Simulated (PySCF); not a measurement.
# C₃H₅Br: NMR shieldings, part 2 of 2

PySCF 2.14.0. Atoms count from 0.

### 5 NMR shieldings: B3LYP/pcJ-1 Br:dyall-v2z (B3LYP), spin–orbit

What the job is given:

```
{"job": {"kind": "hnmr", "xc": "B3LYP", "basis": {"default": "pcJ-1", "Br": "dyall-v2z"}, "rel": "so"}, "charge": 0, "multiplicity": 1}
C      1.332492    -0.302612     0.395493
C      0.302406     0.195657    -0.285814
C     -1.142908    -0.001076     0.018754
Br     0.627422     1.273822    -1.819134
H      2.366646    -0.112385     0.104589
H      1.146026    -0.924362     1.276057
H     -1.643014     0.964880     0.189553
H     -1.261940    -0.625788     0.915860
H     -1.657095    -0.488954    -0.824375
```

Method: B3LYP/pcJ-1 Br:dyall-v2z GIAO NMR shielding, X2C with spin-orbit coupling, screened-nuclear two-electron part, Gaussian nuclei, gas phase.

The program printed:

```text
spin-free SCF
coarse grid: 35232 points
cycle   1  E = -2723.6798123226  dE =  1.701e-01  |g| = 3.729e-01  |ddm| = 2.473e+00
cycle   2  E = -2723.6609613139  dE =  1.885e-02  |g| = 4.533e-01  |ddm| = 5.831e-01
cycle   3  E = -2723.7081941588  dE = -4.723e-02  |g| = 1.107e-01  |ddm| = 3.668e-01
cycle   4  E = -2723.7109555333  dE = -2.761e-03  |g| = 4.432e-02  |ddm| = 1.243e-01
cycle   5  E = -2723.7114222079  dE = -4.667e-04  |g| = 9.111e-03  |ddm| = 4.162e-02
cycle   6  E = -2723.7114455133  dE = -2.331e-05  |g| = 4.329e-03  |ddm| = 1.541e-02
cycle   7  E = -2723.7114477346  dE = -2.221e-06  |g| = 2.728e-04  |ddm| = 3.050e-03
final grid: 73560 points
cycle   8  E = -2723.7115299151  dE = -1.370e-08  |g| = 3.414e-04  |ddm| = 8.214e-04
cycle   9  E = -2723.7115298713  dE =  4.377e-08  |g| = 5.302e-04  |ddm| = 6.906e-04
cycle  10  E = -2723.7115299422  dE = -7.092e-08  |g| = 7.918e-05  |ddm| = 4.428e-04
cycle  11  E = -2723.7115299437  dE = -1.428e-09  |g| = 1.943e-05  |ddm| = 7.219e-05
converged SCF energy = -2723.7115299437
two-component SCF
cycle   1  E = -2723.6446487786  dE = -2.724e+03  |FDS-SDF| = 2.195e+01
cycle   2  E = -2723.7896449260  dE = -1.450e-01  |FDS-SDF| = 7.786e-02
cycle   3  E = -2723.7897403284  dE = -9.540e-05  |FDS-SDF| = 3.252e-03
cycle   4  E = -2723.7897460718  dE = -5.743e-06  |FDS-SDF| = 1.999e-03
cycle   5  E = -2723.7897466803  dE = -6.085e-07  |FDS-SDF| = 6.751e-04
cycle   6  E = -2723.7897469466  dE = -2.663e-07  |FDS-SDF| = 1.421e-04
cycle   7  E = -2723.7897469536  dE = -7.012e-09  |FDS-SDF| = 8.187e-05
converged, E = -2723.7897469536

Field gradients (au) and densities at the nuclei (bohr^-3)
atom        Vxx        Vyy        Vzz        centre      nuclear mean
  0 C     -0.0647    -0.1417     0.2064        126.021        126.019
  1 C      0.0921     0.2940    -0.3861        126.109        126.107
  2 C     -0.0422    -0.0548     0.0969        125.863        125.861
  3 Br    -3.6199    -4.3104     7.9302      40821.725      40761.779
  4 H     -0.1374    -0.1602     0.2976          0.482          0.482
  5 H     -0.1352    -0.1600     0.2951          0.481          0.481
  6 H     -0.1328    -0.1450     0.2778          0.483          0.483
  7 H     -0.1330    -0.1482     0.2812          0.485          0.485
  8 H     -0.1325    -0.1447     0.2772          0.483          0.483
without picture change
  3 Br                           8.1971                     66250.879

Core orbital energies (eV)
atom   shell        mean    spread
  3 Br 1s       -13352.686   0.000
  3 Br 2s        -1749.251   0.000
  3 Br 3s         -244.580   0.000
  3 Br 4s          -21.771   0.000
  3 Br 2p1/2     -1574.032   0.000
  3 Br 2p3/2     -1526.729   0.070
  3 Br 3p1/2      -183.392   0.000
  3 Br 3p3/2      -176.467   0.232
  3 Br 3d3/2       -70.274   0.255
  3 Br 3d5/2       -69.188   0.343

Shielding tensors (ppm)
atom      isotropic    diamagn.    paramagn.     s11        s22        s33       span
  0 C        56.19      251.81     -195.61     -51.03      92.16     127.45     178.48
  1 C        36.90      252.49     -215.59     -78.57      61.51     127.77     206.34
  2 C       148.87      244.32      -95.45     125.96     136.59     184.06      58.09
  3 Br     2237.26     2988.00     -750.75    1743.85    1836.76    3131.15    1387.30
  4 H        25.88       29.54       -3.66      22.86      23.25      31.54       8.68
  5 H        25.66       30.37       -4.71      22.33      24.52      30.13       7.80
  6 H        29.28       28.45        0.84      25.22      28.24      34.39       9.17
  7 H        29.29       29.60       -0.30      24.89      27.72      35.28      10.39
  8 H        29.27       28.43        0.84      25.24      28.18      34.39       9.15
```

Run time: 76 s. Hardware: 1 thread of Intel Xeon Platinum 8259CL at 2.50GHz, shared host; peak memory 1.2 GiB.

In short:

```tsv
quantity	value
energy from spin-orbit coupling	-0.0782 Eh
```

### 6 NMR shieldings: BHandHLYP/pcJ-1 Br:dyall-v2z (BHandHLYP), spin–orbit

The job, as its differences from that of step 5:

```diff
@@ -1,2 +1,2 @@
-{"job": {"kind": "hnmr", "xc": "B3LYP", "basis": {"default": "pcJ-1", "Br": "dyall-v2z"}, "rel": "so"}, "charge": 0, "multiplicity": 1}
+{"job": {"kind": "hnmr", "xc": "BHandHLYP", "basis": {"default": "pcJ-1", "Br": "dyall-v2z"}, "rel": "so"}, "charge": 0, "multiplicity": 1}
 C      1.332492    -0.302612     0.395493
```

Level: BHandHLYP/pcJ-1 Br:dyall-v2z GIAO NMR shielding, X2C with spin-orbit coupling, screened-nuclear two-electron part, Gaussian nuclei, gas phase.

The program printed:

```text
spin-free SCF
coarse grid: 35232 points
cycle   1  E = -2723.5301236138  dE =  2.895e-01  |g| = 3.166e-01  |ddm| = 2.413e+00
cycle   2  E = -2723.5358057863  dE = -5.682e-03  |g| = 3.075e-01  |ddm| = 4.692e-01
cycle   3  E = -2723.5556574708  dE = -1.985e-02  |g| = 6.239e-02  |ddm| = 2.562e-01
cycle   4  E = -2723.5565746109  dE = -9.171e-04  |g| = 1.994e-02  |ddm| = 6.607e-02
cycle   5  E = -2723.5566738570  dE = -9.925e-05  |g| = 4.901e-03  |ddm| = 2.034e-02
cycle   6  E = -2723.5566779687  dE = -4.112e-06  |g| = 1.013e-03  |ddm| = 3.994e-03
final grid: 73560 points
cycle   7  E = -2723.5567362680  dE = -1.299e-07  |g| = 9.152e-04  |ddm| = 2.039e-03
cycle   8  E = -2723.5567361149  dE =  1.531e-07  |g| = 1.284e-03  |ddm| = 1.675e-03
cycle   9  E = -2723.5567365015  dE = -3.866e-07  |g| = 6.196e-05  |ddm| = 9.264e-04
cycle  10  E = -2723.5567365027  dE = -1.258e-09  |g| = 3.262e-05  |ddm| = 1.025e-04
converged SCF energy = -2723.5567365027
two-component SCF
cycle   1  E = -2723.4899784115  dE = -2.723e+03  |FDS-SDF| = 2.192e+01
cycle   2  E = -2723.6342659219  dE = -1.443e-01  |FDS-SDF| = 1.883e-01
cycle   3  E = -2723.6346184455  dE = -3.525e-04  |FDS-SDF| = 1.045e-02
cycle   4  E = -2723.6346506253  dE = -3.218e-05  |FDS-SDF| = 2.973e-03
cycle   5  E = -2723.6346600143  dE = -9.389e-06  |FDS-SDF| = 1.649e-03
cycle   6  E = -2723.6346619881  dE = -1.974e-06  |FDS-SDF| = 6.967e-04
cycle   7  E = -2723.6346625659  dE = -5.778e-07  |FDS-SDF| = 8.200e-05
cycle   8  E = -2723.6346625723  dE = -6.345e-09  |FDS-SDF| = 4.527e-05
converged, E = -2723.6346625723

Field gradients (au) and densities at the nuclei (bohr^-3)
atom        Vxx        Vyy        Vzz        centre      nuclear mean
  0 C     -0.0814    -0.1579     0.2393        125.821        125.819
  1 C      0.1151     0.2946    -0.4098        125.900        125.898
  2 C     -0.0456    -0.0553     0.1009        125.654        125.652
  3 Br    -3.7250    -4.2937     8.0186      40794.588      40734.862
  4 H     -0.1371    -0.1600     0.2971          0.475          0.475
  5 H     -0.1349    -0.1598     0.2948          0.474          0.474
  6 H     -0.1321    -0.1455     0.2776          0.476          0.476
  7 H     -0.1325    -0.1489     0.2814          0.479          0.479
  8 H     -0.1318    -0.1452     0.2770          0.476          0.476
without picture change
  3 Br                           8.2902                     66196.787

Core orbital energies (eV)
atom   shell        mean    spread
  3 Br 1s       -13430.442   0.000
  3 Br 2s        -1777.888   0.000
  3 Br 3s         -256.743   0.000
  3 Br 4s          -24.414   0.000
  3 Br 2p1/2     -1597.868   0.000
  3 Br 2p3/2     -1550.160   0.054
  3 Br 3p1/2      -193.331   0.000
  3 Br 3p3/2      -186.249   0.202
  3 Br 3d3/2       -76.198   0.254
  3 Br 3d5/2       -75.074   0.341

Shielding tensors (ppm)
atom      isotropic    diamagn.    paramagn.     s11        s22        s33       span
  0 C        59.12      252.26     -193.14     -54.59      97.49     134.45     189.04
  1 C        43.23      252.45     -209.22     -81.25      72.53     138.41     219.65
  2 C       155.40      243.62      -88.22     133.47     144.05     188.66      55.19
  3 Br     2356.19     2987.83     -631.64    1905.86    1974.14    3188.57    1282.71
  4 H        25.82       29.51       -3.69      22.65      23.08      31.73       9.08
  5 H        25.61       30.31       -4.70      22.12      24.39      30.32       8.19
  6 H        29.32       28.37        0.95      25.06      28.22      34.68       9.63
  7 H        29.36       29.45       -0.10      24.72      27.74      35.62      10.90
  8 H        29.31       28.35        0.95      25.07      28.17      34.68       9.61
```

It took 87 s on 1 thread of Intel Xeon Platinum 8259CL at 2.50GHz, shared host; peak memory 1.2 GiB.

From this job:

```tsv
quantity	value
energy from spin-orbit coupling	-0.0779 Eh
```

### 7 Shieldings side by side

```tsv
run	Br3	C1	C0	C2	H7	H6	H8	time
step 3, PBE/pcJ-1 Br:dyall-v2z (PBE), spin–orbit	2187.9	39.1	58.0	148.3	29.1	29.1	29.1	36 s
step 4, KT2/pcJ-1 Br:dyall-v2z (KT2), spin–orbit	2254.9	54.6	71.1	154.7	29.1	29.1	29.1	36 s
step 5, B3LYP/pcJ-1 Br:dyall-v2z (B3LYP), spin–orbit	2237.3	36.9	56.2	148.9	29.3	29.3	29.3	76 s
step 6, BHandHLYP/pcJ-1 Br:dyall-v2z (BHandHLYP), spin–orbit	2356.2	43.2	59.1	155.4	29.4	29.3	29.3	87 s
```

### 8 What came out

What follows sums up all 2 parts.

```
                                                                                      quantity                                       value
                                                                                   point group                                          Cs
                                                          rotational constants (main isotopes)                        9.27, 3.15, 2.38 GHz
            energy from spin-orbit coupling (step 3, PBE/pcJ-1 Br:dyall-v2z (PBE), spin–orbit)                                  -0.0783 Eh
                                 shieldings (step 3, PBE/pcJ-1 Br:dyall-v2z (PBE), spin–orbit)  C0 58.0, C1 39.1, C2 148.3, Br3 2187.9 ppm
            energy from spin-orbit coupling (step 4, KT2/pcJ-1 Br:dyall-v2z (KT2), spin–orbit)                                  -0.0783 Eh
                                 shieldings (step 4, KT2/pcJ-1 Br:dyall-v2z (KT2), spin–orbit)  C0 71.1, C1 54.6, C2 154.7, Br3 2254.9 ppm
        energy from spin-orbit coupling (step 5, B3LYP/pcJ-1 Br:dyall-v2z (B3LYP), spin–orbit)                                  -0.0782 Eh
                             shieldings (step 5, B3LYP/pcJ-1 Br:dyall-v2z (B3LYP), spin–orbit)  C0 56.2, C1 36.9, C2 148.9, Br3 2237.3 ppm
energy from spin-orbit coupling (step 6, BHandHLYP/pcJ-1 Br:dyall-v2z (BHandHLYP), spin–orbit)                                  -0.0779 Eh
                     shieldings (step 6, BHandHLYP/pcJ-1 Br:dyall-v2z (BHandHLYP), spin–orbit)  C0 59.1, C1 43.2, C2 155.4, Br3 2356.2 ppm
```

Over 7 steps the energy fell by 0.126 eV; of the close pairs, C2–H8 changed most, 1.056 to 1.101 Å. In step 3, Br3 has the widest tensor, 1394 ppm. Br3 moves most between the runs, by 168 ppm; the labels say what changes from run to run.
